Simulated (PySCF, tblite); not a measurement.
# C5H15B2NSi: geometry, infrared bands and NMR shifts, part 2 of 2

tblite 0.8.0 and PySCF 2.14.0. Atoms count from 0. Earlier steps stand in the parts before.

**4. NMR shieldings: PBE0/pcSseg-1**

Job settings and geometry (Å):

```
{"job": {"kind": "nmr", "xc": "PBE0", "basis": "pcSseg-1"}, "charge": 0, "multiplicity": 1}
C      2.349858    -0.461572    -1.664654
C      2.902667     0.208903    -0.672616
C      2.180416     0.734081     0.535334
N      0.732609     0.627645     0.455805
Si    -0.046611     2.020336    -0.247568
B      0.097606    -0.570803     0.843973
B     -1.526225    -0.840422     0.667663
C     -2.584888    -0.500883     1.799221
C     -2.104890    -1.524249    -0.644139
H      1.295022    -0.679410    -1.674888
H      2.927913    -0.824517    -2.497553
H      3.966648     0.411145    -0.667742
H      2.538942     0.177355     1.409512
H      2.471932     1.781994     0.679371
H      0.427768     2.217963    -1.623869
H     -1.487005     1.800672    -0.205267
H      0.340601     3.184591     0.564013
H      0.813801    -1.394217     1.307212
H     -2.687127    -1.380026     2.437761
H     -3.580687    -0.288226     1.412510
H     -2.290995     0.319779     2.450920
H     -1.428383    -2.250661    -1.091150
H     -3.071498    -2.005903    -0.504571
H     -2.249210    -0.743811    -1.393206
```

Level: GIAO PBE0/pcSseg-1 NMR shielding, non-relativistic, gas phase.

The log of the run:

```text
coarse grid: 19592 points
cycle   1  E = -592.8215184703  dE =  7.131e-01  |g| = 5.604e-01  |ddm| = 4.277e+00
cycle   2  E = -592.8074500891  dE =  1.407e-02  |g| = 6.211e-01  |ddm| = 1.136e+00
cycle   3  E = -592.9056016923  dE = -9.815e-02  |g| = 8.501e-02  |ddm| = 6.357e-01
cycle   4  E = -592.9068638761  dE = -1.262e-03  |g| = 3.911e-02  |ddm| = 8.874e-02
cycle   5  E = -592.9072065975  dE = -3.427e-04  |g| = 5.987e-03  |ddm| = 3.280e-02
cycle   6  E = -592.9072152886  dE = -8.691e-06  |g| = 1.464e-03  |ddm| = 7.573e-03
final grid: 181960 points
cycle   7  E = -592.9540352887  dE = -5.290e-05  |g| = 9.485e-03  |ddm| = 3.875e-02
cycle   8  E = -592.9540259831  dE =  9.306e-06  |g| = 1.146e-02  |ddm| = 1.755e-02
cycle   9  E = -592.9540576119  dE = -3.163e-05  |g| = 1.653e-03  |ddm| = 9.824e-03
cycle  10  E = -592.9540582185  dE = -6.066e-07  |g| = 2.669e-04  |ddm| = 1.389e-03
cycle  11  E = -592.9540582343  dE = -1.576e-08  |g| = 6.360e-05  |ddm| = 2.891e-04
cycle  12  E = -592.9540582352  dE = -9.188e-10  |g| = 3.133e-05  |ddm| = 9.529e-05
converged SCF energy = -592.9540582352

GIAO shielding tensors (ppm)
atom      isotropic    diamagn.    paramagn.     s11        s22        s33       span
  0 C       67.524     257.795    -190.271    -48.603     72.211    178.964    227.567
  1 C       41.684     256.478    -214.793    -79.734     50.910    153.877    233.611
  2 C      124.426     242.876    -118.450    104.685    114.195    154.397     49.712
  3 N      147.475     328.604    -181.129     36.704    158.029    247.692    210.988
  4 Si     392.687     883.282    -490.596    340.343    373.729    463.988    123.646
  5 B       41.118     198.435    -157.317    -20.399     34.840    108.913    129.312
  6 B       -0.712     194.207    -194.919    -85.916    -47.601    131.382    217.299
  7 C      167.810     252.612     -84.802    146.204    174.308    182.918     36.714
  8 C      168.932     254.694     -85.762    146.761    174.387    185.650     38.889
  9 H       26.059      35.687      -9.628     23.754     24.520     29.905      6.152
 10 H       26.093      28.249      -2.157     24.058     25.173     29.048      4.990
 11 H       25.490      28.269      -2.779     24.053     25.073     27.344      3.291
 12 H       27.474      29.690      -2.216     23.215     26.873     32.335      9.120
 13 H       27.897      30.240      -2.344     23.558     27.682     32.450      8.892
 14 H       26.929      31.556      -4.627     23.449     26.108     31.230      7.781
 15 H       27.556      33.130      -5.574     23.815     28.039     30.814      7.000
 16 H       27.041      31.098      -4.057     23.963     25.011     32.149      8.186
 17 H       25.532      33.424      -7.892     21.496     26.607     28.494      6.997
 18 H       30.930      29.582       1.348     26.886     29.136     36.768      9.881
 19 H       30.436      30.710      -0.274     27.685     29.344     34.279      6.595
 20 H       30.233      32.409      -2.176     26.849     29.474     34.377      7.529
 21 H       30.164      33.068      -2.903     26.178     29.803     34.513      8.335
 22 H       30.546      30.658      -0.112     26.870     29.503     35.267      8.397
 23 H       30.973      33.300      -2.327     27.616     29.756     35.545      7.929
```

Wall time 84 s (1 thread of Arm Neoverse V1, shared host); peak memory 1 GiB.

The references, computed at this level on geometries of the same kind, shield at (ppm): 1H TMS 31.72, 13C TMS 186.9, 29Si TMS 349.2, 15N NH3 267.7, 11B BF3·OEt2 100.1. Their shielding less the atom's gives the shift. The references are single molecules in the gas phase, so shifts against H2O, NH3, PH3, H3PO4 or CFCl3 are not on the usual liquid scales and can be off by tens of ppm. Atoms listed in one row are averaged.

```
                       atoms                                 environment  σ (ppm)  δ (ppm)  δ scaled to CDCl3
                          C1                                   alkene CH     41.7    145.2              139.8
                          C0                        terminal =CH2 carbon     67.5    119.4              114.6
                          C2                 allylic sp3 CH2 bonded to N    124.4     62.5               59.1
                      C7, C8                   methyl carbon bonded to B    168.4     18.6               16.2
                         H11                    hydrogen on an alkene CH    25.49     6.23               5.98
                         H17          hydrogen on a boron bonded to B, N    25.53     6.18                  –
                          H9          hydrogen on a terminal =CH2 carbon    26.06     5.66               5.44
                         H10          hydrogen on a terminal =CH2 carbon    26.09     5.62               5.41
               H14, H15, H16           hydrogen on a silicon bonded to N    27.18     4.54                  –
                    H12, H13  hydrogen on an allylic sp3 CH2 bonded to N    27.69     4.03               3.91
H18, H19, H20, H21, H22, H23     hydrogen on a methyl carbon bonded to B    30.55     1.17               1.21
                          N3                 nitrogen bonded to C, B, Si    147.5    120.3                  –
                         Si4                    silicon bonded to N, 3 H    392.7    -43.5                  –
                          B6                      boron bonded to 2 C, B     -0.7    100.8                  –
                          B5                     boron bonded to B, N, H     41.1     58.9                  –
```

The scaled column applies a straight-line fit of computed shieldings to shifts measured in CDCl3 (root-mean-square error 0.16 ppm for H, 1.9 ppm for C).

The run also stored atomic charges by several schemes (e):

```
 atoms  Mulliken    IAO  Hirshfeld  ESP fit
    C0     -0.15  -0.32      -0.11    -0.53
    C1     -0.27  -0.14      -0.04     0.03
    C2      0.06  -0.15      -0.02    -0.27
    N3     -0.80  -0.47      -0.19    -0.18
   Si4      0.60   0.75       0.36     0.40
    B5      0.29  -0.03       0.06    -0.07
    B6      0.09   0.21       0.14     0.60
C7, C8     -0.50  -0.56      -0.19    -0.69
```

Mayer bond orders: C0–C1 2.00, C1–C2 1.03, C2–N3 0.93, N3–Si4 0.90, N3–B5 1.17, B5–B6 1.02, B6–C7 1.05, B6–C8 1.04.

The fields below are evaluated on a grid from the run's orbitals.

Frontier orbitals at PBE0/pcSseg-1, with the share of their density that lies nearest to each atom:

```
orbital  energy (eV)                                   lies on
   HOMO        -7.36  B5, B6 about 26 % each; H17 13 %; C7 6 %
   LUMO        -0.65          B6 48 %; H15, H18 about 7 % each
```

ELF in a plane through or near 7 of the atoms.

Values, 10 rows by 14 columns:
```
0.00 0.00 0.00 0.00 0.00 0.00 0.00 0.00 0.00 0.00 0.00 0.00 0.00 0.00
0.00 0.00 0.00 0.00 0.00 0.01 0.03 0.00 0.00 0.00 0.00 0.00 0.00 0.00
0.00 0.00 0.00 0.00 0.03 0.05 0.35 0.03 0.00 0.05 0.07 0.00 0.00 0.00
0.00 0.00 0.00 0.43 0.99 0.04 0.23 0.12 0.00 0.66 0.49 0.10 0.00 0.00
0.00 0.00 0.03 0.04 0.48 0.45 0.47 0.33 0.17 0.63 0.83 1.00 0.24 0.00
0.00 0.00 0.59 0.70 0.63 0.04 0.67 0.33 0.50 0.47 0.13 0.29 0.01 0.00
0.00 0.00 0.01 0.20 0.48 0.97 0.62 0.01 0.45 0.24 0.96 0.76 0.00 0.00
0.00 0.00 0.03 0.99 0.93 0.50 0.39 0.04 1.00 0.79 0.76 0.62 0.00 0.00
0.00 0.00 0.00 0.27 0.15 0.00 0.00 0.00 0.60 0.18 0.01 0.00 0.00 0.00
0.00 0.00 0.00 0.00 0.00 0.00 0.00 0.00 0.00 0.00 0.00 0.00 0.00 0.00
```
The map spans 13.2 Å across and 10.7 Å up, centred on the molecule. Atoms in the plane (x, y in Å): C0 (-2.5, -1.5), C8 (2.2, -1.6), H9 (-1.5, -1.7), H10 (-3.2, -2.4), H19 (3.8, 0.7), H21 (1.6, -2.4), H22 (3.2, -1.8).

log10 of the density (e/Å³) in the same plane.

Ten even steps from ' ' (-4.0) to '@' (1.7):
```
                                                        
                                                        
                  ....::::....                          
              ....::::----::::..    ......              
            ..::------====----::..::::::::::..          
          ..::==============--::::----==----::..        
          ::--++++++++++++++==------==++++==--::..      
        ..::==++****++******++======++******++==::..    
      ..::--==++******######**++++++******##**==--..    
    ..::--++++********######**++++************==--..    
    ..--==++**####**++++**++++**********++++==--::..    
    ..::--++**######**++++====++****##**++==--::..      
      ::--==++##@@%%##**++----++**##%%##**++==::..      
      ..::==**######****++----++**######**++==::..      
      ..::==++****++++==--::--++**##**++++==--::        
        ::--==++++==----::::::==++++++====--::..        
          ::------::::....  ..----------::....          
            ........          ............              
                                                        
                                                        
```
The map spans 13.2 Å across and 10.7 Å up, centred on the molecule. Atoms in the plane (x, y in Å): C0 (-2.5, -1.5), C8 (2.2, -1.6), H9 (-1.5, -1.7), H10 (-3.2, -2.4), H19 (3.8, 0.7), H21 (1.6, -2.4), H22 (3.2, -1.8).

On the surface of density 0.002 e/bohr³ the electrostatic potential runs from -0.59 V near C0 to 0.95 V near H15.

**5. What came out**

What follows sums up all 2 parts.

| quantity | value |
| --- | --- |
| strongest single infrared mode (GFN2-xTB) | 810 cm⁻¹, 400 km/mol |
| zero-point energy (GFN2-xTB) | 118.3 kcal/mol |
| 13C shifts against TMS (PBE0/pcSseg-1, means over atoms taken as alike) | 145.2, 119.4, 62.5, 18.6 ppm |
| 1H shifts against TMS (PBE0/pcSseg-1, means over atoms taken as alike) | 6.23, 6.18, 5.66, 5.62, 4.54, 4.03, 1.17 ppm |
| 15N shifts against NH3 (PBE0/pcSseg-1) | 120.3 ppm |
| 29Si shifts against TMS (PBE0/pcSseg-1) | -43.5 ppm |
| 11B shifts against BF3·OEt2 (PBE0/pcSseg-1) | 100.8, 58.9 ppm |
| surface potential, least and greatest | -0.59 V and 0.95 V |

**Reading.** Over 198 steps the energy fell by 1.538 eV; of the close pairs, N3–B5 changed most, 1.544 to 1.411 Å. All 66 modes are real, so the xTB geometry is a minimum. The strongest single mode, at 810 cm⁻¹, moves mainly H16 and H14. Unscaled tight-binding wavenumbers are off by several per cent, some by more. Its intensities can rank the bands wrongly. C1 (alkene CH) lies farthest downfield among carbon, at 145.2 ppm; an sp2 carbon of a C=C bond. H11 (hydrogen on an alkene CH) lies farthest downfield among hydrogen, at 6.23 ppm; olefinic region. At PBE0/pcSseg-1, counted by nearest atom on the grid, the HOMO lies on B5, B6 about 26 % each; H17 13 %, the LUMO on B6 48 %; H15, H18 about 7 % each.
